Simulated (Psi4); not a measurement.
# HF/6-311+G(d,p) run of BCl2O (SMILES [O]B(Cl)Cl)

Aim: the energy change on altering one bond length of BCl2O at HF/6-311+G**, from 2 runs. 

The results are computed with Psi4 1.11.

8 further runs of the same task are left out: 5 that didn't finish, 3 set aside as unsound or not needed.

## (1) The structure to begin with

BCl2O: 4 atoms, total charge 0, spin state doublet. As SMILES, `[O]B(Cl)Cl`. Geometry: relaxed at PBE0-D4/def2-TZVP.

Bond lengths: O1–B2 1.328 Å, B2–Cl3 1.744 Å, B2–Cl4 1.744 Å. Angles: O1–B2–Cl3 117.7°, O1–B2–Cl4 117.7°, Cl3–B2–Cl4 124.6°.

## (2) Energy and one-electron properties at HF/6-311+G(d,p)

input.in reads:

```
memory 1.6 GB

molecule {
  0 2
  O      0.159300    -1.173100    -0.780100
  B      0.021500    -0.075700    -0.045700
  Cl    -1.514200     0.187800     0.737800
  Cl     1.388900     1.000900     0.067700
  units angstrom
  symmetry c1
  no_reorient
  no_com
}

set {
  basis     6-311+G**
  reference cuhf
  scf_type  pk
}

result, w = energy('scf', return_wfn=True)
oeprop(w, 'DIPOLE', 'LOWDIN_CHARGES', 'ESP_AT_NUCLEI', 'MBIS_CHARGES')
```

The run is started by

```console
psi4 input.in input.out -n 1
```

input.out:

```text
Psi4 1.11 release

   => Loading Basis Set <=

    Name: 6-311+G**
    Role: ORBITAL
    Keyword: BASIS

         ---------------------------------------------------------
                                   SCF
                             CUHF Reference
                        1 Threads,   1525 MiB Core
         ---------------------------------------------------------

  ==> Geometry <==

    Molecular point group: c1
    Full point group: C1

    Geometry (in Angstrom), charge = 0, multiplicity = 2:

       Center              X                  Y                   Z               Mass
    ------------   -----------------  -----------------  -----------------  -----------------
         O            0.159300000000    -1.173100000000    -0.780100000000    15.994914619570
         B            0.021500000000    -0.075700000000    -0.045700000000    11.009305360000
         CL          -1.514200000000     0.187800000000     0.737800000000    34.968852682000
         CL           1.388900000000     1.000900000000     0.067700000000    34.968852682000

  Running in c1 symmetry.

  Rotational constants: A =      0.24589  B =      0.10107  C =      0.07163 [cm^-1]
  Rotational constants: A =   7371.74632  B =   3030.11519  C =   2147.52585 [MHz]
  Nuclear repulsion =  171.614520346409535

  Charge       = 0
  Multiplicity = 2
  Electrons    = 47
  Nalpha       = 24
  Nbeta        = 23

  ==> Algorithm <==

  SCF Algorithm Type is PK.
  DIIS enabled.
  MOM disabled.
  Fractional occupation disabled.
  Guess Type is SAD.
  Energy threshold   = 1.00e-06
  Density threshold  = 1.00e-06
  Integral threshold = 1.00e-12

  ==> Primary Basis <==

  Basis Set: 6-311+G**
    Blend: 6-311+G**
    Number of shells: 48
    Number of basis functions: 104
    Number of Cartesian functions: 108
    Spherical Harmonics?: true
    Max angular momentum: 2

  ==> Integral Setup <==

  Using in-core PK algorithm.
   Calculation information:
      Number of atoms:                   4
      Number of AO shells:              48
      Number of primitives:             90
      Number of atomic orbitals:       108
      Number of basis functions:       104

      Integral cutoff                 1.00e-12
      Number of threads:                 1

  Performing in-core PK
  Using 29817060 doubles for integral storage.
  We computed 583186 shell quartets total.
  Whereas there are 692076 unique shell quartets.

  ==> DiskJK: Disk-Based J/K Matrices <==

    J tasked:                  Yes
    K tasked:                  Yes
    wK tasked:                  No
    Memory [MiB]:             1144
    Schwarz Cutoff:          1E-12

  Minimum eigenvalue in the overlap matrix is 1.2130661423E-03.
  Reciprocal condition number of the overlap matrix is 1.7368290246E-04.
    Using symmetric orthogonalization.

  ==> Pre-Iterations <==

  SCF Guess: Superposition of Atomic Densities via on-the-fly atomic UHF (no occupation information).

   -------------------------
    Irrep   Nso     Nmo
   -------------------------
     A        104     104
   -------------------------
    Total     104     104
   -------------------------

  ==> Iterations <==

                        Total Energy        Delta E     RMS |[F,P]|

   @CUHF iter SAD: -1017.91649129676603   -1.01792e+03   0.00000e+00
   @CUHF iter   1: -1018.36401281201256   -4.47522e-01   6.06141e-03 DIIS/ADIIS
   @CUHF iter   2: -1018.32118635013171    4.28265e-02   8.15499e-03 DIIS/ADIIS
   @CUHF iter   3: -1018.60371390169280   -2.82528e-01   1.39333e-03 DIIS/ADIIS
   @CUHF iter   4: -1018.64159424975583   -3.78803e-02   1.18242e-03 DIIS/ADIIS
   @CUHF iter   5: -1018.66372527647400   -2.21310e-02   8.03436e-04 DIIS/ADIIS
   @CUHF iter   6: -1018.67705900358487   -1.33337e-02   1.63447e-04 DIIS/ADIIS
   @CUHF iter   7: -1018.67725914659923   -2.00143e-04   5.08489e-05 DIIS
   @CUHF iter   8: -1018.67727940187729   -2.02553e-05   1.11999e-05 DIIS
   @CUHF iter   9: -1018.67728407740128   -4.67552e-06   4.67110e-06 DIIS
   @CUHF iter  10: -1018.67728512292911   -1.04553e-06   9.91452e-07 DIIS
   @CUHF iter  11: -1018.67728491283606    2.10093e-07   5.65564e-07 DIIS
  Energy and wave function converged.

  ==> Post-Iterations <==

  @Spin Contamination Metric:  0.00000
  @S^2 Expected:               0.75000
  @S^2 Observed:               0.75000
    Orbital Energies [Eh]
    ---------------------

    Alpha Occupied:

       1A   -104.863321     2A   -104.863319     3A    -20.681725
       4A    -10.591722     5A    -10.591703     6A     -8.060112
       7A     -8.060110     8A     -8.057286     9A     -8.057284
      10A     -8.057240    11A     -8.057238    12A     -7.758295
      13A     -1.453884    14A     -1.158889    15A     -1.129530
      16A     -0.753576    17A     -0.738357    18A     -0.652096
      19A     -0.638944    20A     -0.564921    21A     -0.514963
      22A     -0.510684    23A     -0.490789    24A     -0.478001

    Alpha Virtual:

      25A      0.047482    26A      0.069243    27A      0.074961
      28A      0.077956    29A      0.118315    30A      0.127988
      31A      0.129124    32A      0.143346    33A      0.152031
      34A      0.162945    35A      0.177635    36A      0.210542
      37A      0.231571    38A      0.238189    39A      0.298497
      40A      0.302979    41A      0.314754    42A      0.320421
      43A      0.344093    44A      0.380279    45A      0.511585
      46A      0.525943    47A      0.544466    48A      0.596393
      49A      0.601573    50A      0.616677    51A      0.617957
      52A      0.620408    53A      0.667419    54A      0.770089
      55A      0.783295    56A      0.945090    57A      1.022152
      58A      1.049212    59A      1.114448    60A      1.119663
      61A      1.125251    62A      1.126988    63A      1.153577
      64A      1.156082    65A      1.210045    66A      1.272514
      67A      1.276034    68A      1.351508    69A      1.363822
      70A      1.467257    71A      1.500077    72A      1.585424
      73A      1.643461    74A      1.760910    75A      1.894169
      76A      2.081936    77A      2.592142    78A      2.601345
      79A      2.610052    80A      2.613513    81A      2.630498
      82A      2.676337    83A      2.814315    84A      2.862481
      85A      3.085915    86A      3.182437    87A      3.427617
      88A      3.490898    89A      3.846474    90A      5.427346
      91A      5.443281    92A      5.775280    93A     10.396346
      94A     10.503848    95A     15.231416    96A     26.688094
      97A     26.748726    98A     26.755743    99A     26.809901
     100A     27.081337   101A     27.230019   102A     51.421092
     103A    219.253795   104A    219.370918

    Beta Occupied:

       1A   -104.863008     2A   -104.863007     3A    -20.648065
       4A    -10.591376     5A    -10.591358     6A     -8.059194
       7A     -8.059192     8A     -8.057128     9A     -8.057127
      10A     -8.056701    11A     -8.056699    12A     -7.758252
      13A     -1.322787    14A     -1.150500    15A     -1.124740
      16A     -0.719614    17A     -0.640212    18A     -0.611160
      19A     -0.602195    20A     -0.506936    21A     -0.503631
      22A     -0.489864    23A     -0.480068

    Beta Virtual:

      24A      0.016583    25A      0.048015    26A      0.075304
      27A      0.077995    28A      0.078663    29A      0.121519
      30A      0.128452    31A      0.129304    32A      0.143453
      33A      0.152277    34A      0.163063    35A      0.178273
      36A      0.211514    37A      0.234075    38A      0.239486
      39A      0.300998    40A      0.305027    41A      0.329089
      42A      0.332445    43A      0.383753    44A      0.389611
      45A      0.512231    46A      0.540977    47A      0.546429
      48A      0.596940    49A      0.601968    50A      0.619156
      51A      0.620801    52A      0.632881    53A      0.669533
      54A      0.772649    55A      0.795206    56A      0.947796
      57A      1.029631    58A      1.057388    59A      1.115342
      60A      1.121521    61A      1.127239    62A      1.130094
      63A      1.159519    64A      1.160419    65A      1.215917
      66A      1.284071    67A      1.359282    68A      1.365819
      69A      1.393263    70A      1.476605    71A      1.504264
      72A      1.609611    73A      1.651297    74A      1.775743
      75A      1.907209    76A      2.082507    77A      2.593250
      78A      2.603488    79A      2.614535    80A      2.627198
      81A      2.630811    82A      2.678321    83A      2.827575
      84A      2.863492    85A      3.197873    86A      3.269912
      87A      3.442585    88A      3.582859    89A      3.887816
      90A      5.461108    91A      5.552009    92A      5.793067
      93A     10.396919    94A     10.504370    95A     15.231809
      96A     26.688271    97A     26.748891    98A     26.756058
      99A     26.810240   100A     27.081850   101A     27.230473
     102A     51.439037   103A    219.253980   104A    219.371102

    Final Occupation by Irrep:
              A
    DOCC [    23 ]
    SOCC [     1 ]
    NA   [    24 ]
    NB   [    23 ]

  @CUHF Final Energy: -1018.67728491283606

   => Energetics <=

    Nuclear Repulsion Energy =            171.6145203464095346
    One-Electron Energy =               -1747.9868068798086824
    Two-Electron Energy =                 557.6950016205630618
    Total Energy =                      -1018.6772849128360576

Computation Completed

Properties will be evaluated at   0.000000,   0.000000,   0.000000 [a0]

Properties computed using the SCF density matrix

 Multipole Moments:

 ------------------------------------------------------------------------------------
     Multipole            Electronic (a.u.)      Nuclear  (a.u.)        Total (a.u.)
 ------------------------------------------------------------------------------------

 L = 1.  Multiply by 2.5417464519 to convert [e a0] to [Debye]
 Dipole X            :          1.4039550           -1.4138931           -0.0099381
 Dipole Y            :        -19.6581745           19.7374335            0.0792590
 Dipole Z            :        -13.5987457           13.6517595            0.0530138
 Magnitude           :                                                    0.0958708

 ------------------------------------------------------------------------------------

	total time  =          2 seconds =       0.03 minutes

Properties will be evaluated at   0.000000,   0.000000,   0.000000 [a0]
OEProp: No title given, name of density matrix used for the following properties is 'SCF alpha density'

 Electrostatic potentials at the nuclear coordinates:
 ---------------------------------------------
   Center     Electrostatic Potential (a.u.)
 ---------------------------------------------
    1  O           -22.246917156426
    2  B           -11.265826439938
    3 CL           -64.389606575457
    4 CL           -64.389604938582
 ---------------------------------------------

 Multipole Moments:

 ------------------------------------------------------------------------------------
     Multipole            Electronic (a.u.)      Nuclear  (a.u.)        Total (a.u.)
 ------------------------------------------------------------------------------------

 L = 1.  Multiply by 2.5417464519 to convert [e a0] to [Debye]
 Dipole X            :          1.4039550           -1.4138931           -0.0099381
 Dipole Y            :        -19.6581745           19.7374335            0.0792590
 Dipole Z            :        -13.5987457           13.6517595            0.0530138
 Magnitude           :                                                    0.0958708

 ------------------------------------------------------------------------------------
  Lowdin Charges: (a.u.)
   Center  Symbol    Alpha    Beta     Spin     Total
       1     O     4.42736  3.52705  0.90032  0.04559
       2     B     2.78945  2.73353  0.05592 -0.52299
       3    CL     8.39159  8.36971  0.02189  0.23870
       4    CL     8.39159  8.36971  0.02188  0.23869

  Total alpha = 24.00000, Total beta = 23.00000, Total charge =  0.00000
  ==> Computing MBIS Charges <==

  Electron Count from Grid (Expected Number): 47.00000 (47.00000)
  Difference:  0.00000

  MBIS Charges: (a.u.)
   Center  Symbol  Z      Pop.       Charge
      1       O    8    8.330375   -0.330375
      2       B    5    4.024849    0.975151
      3      CL   17   17.322388   -0.322388
      4      CL   17   17.322388   -0.322388

  MBIS Dipoles: [e a0]
   Center  Symbol  Z        X           Y           Z
      1       O    8    0.008319   -0.066230   -0.044321
      2       B    5    0.005055   -0.040241   -0.026939
      3      CL   17   -0.361116    0.062943    0.184850
      4      CL   17    0.321302    0.254081    0.027337

  MBIS Quadrupoles: [e a0^2]
   Center  Symbol  Z      XX        XY        XZ        YY        YZ        ZZ
      1       O    8   -3.6408    0.1556   -0.1257   -4.1607   -0.0447   -4.1670
      2       B    5   -2.7993   -0.0724    0.1012   -2.6873   -0.1250   -2.5561
      3      CL   17   -9.7277   -0.0526   -0.0737   -9.8571    0.0042   -9.7972
      4      CL   17   -9.7665    0.0964    0.0341   -9.7706   -0.0025   -9.8449

  MBIS Octupoles: [e a0^3]
   Center  Symbol  Z      XXX       XXY       XXZ       XYY       XYZ       XZZ       YYY       YYZ       YZZ       ZZZ
      1       O    8    0.0211   -0.0506   -0.0448   -0.0393    0.0199    0.0376   -0.0697   -0.0883   -0.0337    0.0300
      2       B    5    0.0835   -0.2045   -0.1629   -0.1349    0.0120    0.0771   -0.0172    0.0110    0.0175    0.0153
      3      CL   17   -2.2386    0.2114    0.7925   -0.3513   -0.0825   -0.6014    0.2257    0.1764    0.1198    0.6650
      4      CL   17    1.7898    0.9204    0.0557    0.7691    0.0411    0.2803    1.0887    0.0636    0.2368    0.1227

  MBIS Radial Moments:
   Center  Symbol  Z      [a0^2]      [a0^3]      [a0^4]
      1       O    8   11.968512   22.491549   50.930337
      2       B    5    8.042670   20.373046   62.699117
      3      CL   17   29.381995   70.264227   203.552811
      4      CL   17   29.382006   70.264249   203.552819

  MBIS Valence Widths: [a0]
   Center  Symbol  Z     Width
      1       O    8    0.387827
      2       B    5    0.538221
      3      CL   17    0.528527
      4      CL   17    0.528527

  MBIS Valence Charges: (a.u.)
   Center  Symbol  Z     Charge
      1       O    8   -6.724487
      2       B    5   -2.320356
      3      CL   17   -8.742028
      4      CL   17   -8.742027

    Psi4 run time: 0:00:03.70
```

It took 4.5 s on 1 thread of INTEL XEON PLATINUM 8581C at 2.30GHz (Emerald Rapids), shared host; peak memory 0.41 GiB.

Atomic charges (e):

```
atom  Löwdin    MBIS
  O1  +0.046  -0.330
  B2  -0.523  +0.975
 Cl3  +0.239  -0.322
 Cl4  +0.239  -0.322
```

(Part 1 of 2 ends here.)
